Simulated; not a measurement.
# SnTe (SMILES [Sn][Te]) at HF/3-21G

What is the electronic atomisation energy of SnTe at HF/3-21G? 

The calculation is run with an electronic-structure code.

18 further runs of the same task are left out: 18 set aside as unsound or not needed.

### 1 The molecule

SnTe: 2 atoms, total charge 0, spin state singlet. As SMILES, `[Sn][Te]`. Geometry: relaxed at PBE0-D4/def2-TZVP.

Bond lengths: Sn1–Te2 2.518 Å.

### 2 A single-point energy at HF/3-21G

molecule.yaml

```yaml
basis:
  gaussian: {orbitals: 3-21G-spherical.json}
crystal:
  periodic: [false, false, false]
  atoms:
    - {symbol: Sn, position_ang: [0.000000, 0.000000, 0.009440]}
    - {symbol: Te, position_ang: [-0.000000, -0.000000, 2.527330]}
hamiltonian: {xc: hf}
accuracy: high
output: {orbitals: {seedname: orbitals}}
```

The basis set 3-21G is read from a file made from the Basis Set Exchange's data (not shown).

Started as:

```bash
$ dft run molecule.yaml --threads 1 --pin off --max-ram 3480MiB --events-out events.jsonl --progress --plain --runs-dir runs
```

What it wrote:

```text
Warning: RAYON_NUM_THREADS=1 ignored (pool sized by the plan → 1); use --threads N
Functional definition: HF
  name "HF"
  exchange = exact_x
  correlation = 0
1169 factors; integrals over basis functions are off by at most 7.4e-9 eV
mean field evaluation 1: about -342291.3403 eV, gradient 1.4e1 eV
mean field evaluation 2: about -342291.4080 eV, gradient 1.4e1 eV
mean field evaluation 4: about -342292.7033 eV, gradient 6.7e-1 eV
mean field evaluation 8: about -342292.7079 eV, gradient 1.1e-3 eV
mean field -342292.70791974 eV, -12579.0250017198 hartree, gradient 2.2e-8 eV, S^2 0.000000; 0 other end points of the search recorded, 0 dependent functions left out
reference -342292.70791974 eV, -12579.0250017198 hartree; 51, 51 occupied and 11, 11 virtual orbitals, 1169 factors
Total energy: -342292.70791974 eV, -12579.0250017198 hartree
```

It took 2.3 s on 1 thread of Arm Neoverse V1, shared host; peak memory 0.18 GiB.

### 3 The Sn atom at the same level

job.yaml

```yaml
crystal:
  periodic: [false, false, false]
  atoms:
    - symbol: Sn
      position_ang: [0.000000, 0.000000, 0.000000]
basis:
  gaussian:
    orbitals: 3-21G-spherical.json
hamiltonian:
  xc: hf
magnetization:
  spin_polarized: true
  initial_magnetization: 2
accuracy: high
```

The basis set 3-21G is read from a file made from the Basis Set Exchange's data (not shown).

Run the same way, it converges to -5996.26828 Eh (log not shown).

### 4 The Te atom

run.yaml

```yaml
basis:
  gaussian:
    orbitals: 3-21G-spherical.json
crystal:
  periodic: [false, false, false]
  atoms:
    - {symbol: Te, position_ang: [0.000000, 0.000000, 0.000000]}
magnetization:
  spin_polarized: true
  initial_magnetization: 2
hamiltonian:
  xc: hf
accuracy: high
```

The basis set 3-21G is read from a file made from the Basis Set Exchange's data (not shown).

Run the same way, it converges to -6582.71213 Eh (log not shown).

### 5 Results

Level: HF/3-21G.

| quantity | value |
| --- | --- |
| molecule: total energy | -12579.02500 Eh |
| molecule: HOMO energy | -8.56 eV |
| molecule: LUMO energy | -0.30 eV |
| molecule: HOMO–LUMO gap | 8.26 eV |
| Sn atom: total energy | -5996.26828 Eh |
| Sn atom: ⟨S²⟩ | 2.001 |
| Te atom: total energy | -6582.71213 Eh |
| Te atom: ⟨S²⟩ | 2.000 |
| electronic atomisation energy | 1.213 eV |

In words: Taking the molecule apart into free atoms costs 1.21 eV (28 kcal/mol), before zero-point energy and without spin-orbit coupling. Hartree–Fock lacks the correlation of the bonding pairs, which as a rule makes this value much too low; in minimal bases other errors can mask that. The basis has no polarisation functions, which makes bonds too weak. Relativity is left out (molecule) although the molecule holds a heavy atom. Relativity is left out (Sn atom) although the molecule holds a heavy atom. Relativity is left out (Te atom) although the molecule holds a heavy atom.
